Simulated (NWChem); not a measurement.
|  | SMILES | formula | geometry optimised at |
|---|---|---|---|
| A | [Cl][In]([CH3])[F] | CH3ClFIn | PBE0/def2-SVP |
| B | [CH3][Sb]([Cl])[Cl] | CH3Cl2Sb | PBE0/def2-SVP |
| C | [CH3][In]([Cl])[Br] | CH3BrClIn | PBE0/def2-SVP |
| D | [Cl][La]([Cl])[CH3] | CH3Cl2La | PBE0/def2-SVP |

Task: Rank by lowest singlet excitation energy, lowest first, as NWChem gives it at PBE0/def2-SVPD, TDA; def2 core potentials past Kr.

Result: D (3.26 eV), B (4.77 eV), C (5.12 eV), A (5.71 eV)
